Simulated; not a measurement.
# Ta3AlN4: what a guessed cell relaxes into

Where does this trial cell of Ta3AlN4 go when cell and atoms are let free?

Program: an electronic-structure code. Level of theory: DFT PBE, scalar-relativistic, plane waves, PAW. These are calculated values, not measurements.

## 1. The system as given

Symmetry: P4/mmm, No. 123, tetragonal system. The conventional cell has a = 3.357 Å, b = 3.357 Å, c = 9.496 Å, α = 90.00°, β = 90.00°, γ = 90.00°. Around Ta (site symmetry 4/mmm) lie 6 N at 2.37 Å. Ta (site symmetry 4mm) has 6 N at 2.37 Å as nearest neighbours. Around Al (site symmetry 4/mmm) lie 6 N at 2.37 Å. N (site symmetry 4mm) is surrounded by 5 Ta at 2.37 Å and 1 Al at 2.37 Å. N (site symmetry 4/mmm) has 6 Ta at 2.37 Å as nearest neighbours. N (site symmetry 4/mmm) is surrounded by 4 Al at 2.37 Å and 2 Ta at 2.37 Å.

Coordinates:

```xyz
8
Lattice="3.3573 0.0000 0.0000 0.0000 3.3573 0.0000 0.0000 0.0000 9.4959" Properties=species:S:1:pos:R:3 pbc="T T T"
Ta    0.0000    0.0000    0.0000
Ta    1.6787    1.6787    2.3740
Ta    1.6787    1.6787    7.1219
Al    0.0000    0.0000    4.7480
N     0.0000    0.0000    7.1219
N     1.6787    1.6787    0.0000
N     0.0000    0.0000    2.3740
N     1.6787    1.6787    4.7480
```

The start is an ordering of an alloy on its end members' structure types: elements ordered on the sites of the TaN type, Ta/Al on Ta (P4/mmm, No. 123).

## 2. Probe: one point on a coarse mesh

Contents of input.yaml:

```yaml
crystal:
  lattice:
    - [3.35730924, 0.0, 0.0]
    - [0.0, 3.35730924, 0.0]
    - [0.0, 0.0, 9.49590453]
  atoms:
    - { symbol: Ta, position: [0.0, 0.0, 0.0] }
    - { symbol: Ta, position: [0.5, 0.5, 0.25] }
    - { symbol: Ta, position: [0.5, 0.5, 0.75] }
    - { symbol: Al, position: [0.0, 0.0, 0.5] }
    - { symbol: "N", position: [0.0, 0.0, 0.75] }
    - { symbol: "N", position: [0.5, 0.5, 0.0] }
    - { symbol: "N", position: [0.0, 0.0, 0.25] }
    - { symbol: "N", position: [0.5, 0.5, 0.5] }
basis:
  ecutwfc: 420
kpoints:
  mp_grid: { grid: [6, 6, 2] }
hamiltonian:
  xc: pbe
scf:
  occupations: { method: gaussian, width: 0.1 }
  lower_state_search: "off"
output:
  forces: true
  stress: true
  eigenvalues: true
```

The run is started by

```
$ dft run input.yaml --threads 1 --pin off --max-ram 2560MiB --backend cpu --events-out ev --progress --plain --runs-dir out
```

The program printed (excerpt; [...] marks lines left out):

```text
[...]
SCF converged after 7 iterations
Free energy (F): -31872.709090 eV
[...]
E sigma→0 (E₀):  -31872.696521 eV
Entropy (-TS):   -0.025138 eV (-3.142 meV/atom)
Fermi energy:    14.491936 eV
[...]
--- Forces (eV/Å), atoms counted from 1 ---
  atom   1  Ta    -0.00000000     0.00000000     0.00000000
  atom   2  Ta     0.00000000     0.00000000    -0.88679002
  atom   3  Ta     0.00000000     0.00000000     0.88679002
  atom   4  Al    -0.00000000     0.00000000     0.00000000
  atom   5  N      0.00000000     0.00000000    -0.59722899
  atom   6  N      0.00000000     0.00000000     0.00000000
  atom   7  N      0.00000000     0.00000000     0.59722899
  atom   8  N     -0.00000000    -0.00000000     0.00000000
[...]
--- Stress (GPa, compression-positive) ---
      -43.029417       0.000000       0.000000
        0.000000     -43.029417       0.000000
        0.000000       0.000000     -38.856762
  P = ⅓ Tr σ = -41.6385 GPa (-416.385 kbar)
--- Band table (eV; the first three rows and the last of 20) ---
[...]
```

Wall time 8.2 s (1 thread of Intel Xeon at 2.50GHz (Skylake/Cascade Lake), shared host); peak memory 0.4 GiB.

Read-out: pressure -41.6 GPa, largest force 0.89 eV/Å, gap on this mesh none (metal). A cheap, loose relaxation comes first.

## 3. Spin check on a coarse mesh

input.yaml: that of step 2 with these lines changed.

```diff
@@ -6,5 +6,5 @@
   atoms:
-    - { symbol: Ta, position: [0.0, 0.0, 0.0] }
-    - { symbol: Ta, position: [0.5, 0.5, 0.25] }
-    - { symbol: Ta, position: [0.5, 0.5, 0.75] }
+    - { symbol: Ta, position: [0.0, 0.0, 0.0], spin: 1.0 }
+    - { symbol: Ta, position: [0.5, 0.5, 0.25], spin: 1.0 }
+    - { symbol: Ta, position: [0.5, 0.5, 0.75], spin: 1.0 }
     - { symbol: Al, position: [0.0, 0.0, 0.5] }
@@ -27 +27,4 @@
   eigenvalues: true
+  populations: true
+magnetization:
+  spin_polarized: true
```

The run is started by

```
$ dft run input.yaml --threads 1 --pin off --max-ram 2560MiB --backend cpu --events-out ev --progress --plain --runs-dir out
```

The program printed (excerpt; [...] marks lines left out):

```text
[...]
SCF converged after 18 iterations
Magnetization: -0.0000 μB (31.0000 up, 31.0000 down)
Absolute magnetization: 0.0000 μB (∫|ρ↑−ρ↓|, with the PAW one-centre terms)
Spin contamination: 0.0000 ħ² per cell (⟨S²⟩ above its minimum at these occupations)
[...]
Free energy (F): -31872.709090 eV
[...]
E sigma→0 (E₀):  -31872.696522 eV
Entropy (-TS):   -0.025137 eV (-3.142 meV/atom)
Fermi energy:    14.491953 eV
[...]
  P = ⅓ Tr σ = -41.6384 GPa (-416.384 kbar)
--- Band table (eV; the first three rows and the last of 40) ---
[...]
--- Löwdin populations: 8 sites ---
  site symbol       q [e]    m [muB]
     0     Ta     12.1109    -0.0000
     1     Ta     12.0299    -0.0000
     2     Ta     12.0299    -0.0000
     3     Al      2.2951    -0.0000
     4      N      5.8000     0.0000
     5      N      5.7872     0.0000
     6      N      5.8000     0.0000
     7      N      5.8148     0.0000
  spilling = 0.005356 (of n_electrons = 62.000000)
```

It took 35 s on 1 thread of Intel Xeon at 2.50GHz (Skylake/Cascade Lake), shared host; peak memory 0.46 GiB.

By site:

```
atom  Löwdin electrons
 Ta1             12.11
 Ta2             12.03
 Ta3             12.03
 Al4              2.30
  N5              5.80
  N6              5.79
  N7              5.80
  N8              5.81
```

The Löwdin counts miss 0.33 of the 62 electrons, which the atomic orbitals do not span, so they are no charges.

The same cell is solved with trial moments on Ta. The largest site moment that stays is 0.00 μB and the cell's total 0.00 μB. The workflow keeps spin only above 0.25 μB on a site, so the next run goes without spin.

(Part 1 of 4 ends here.)
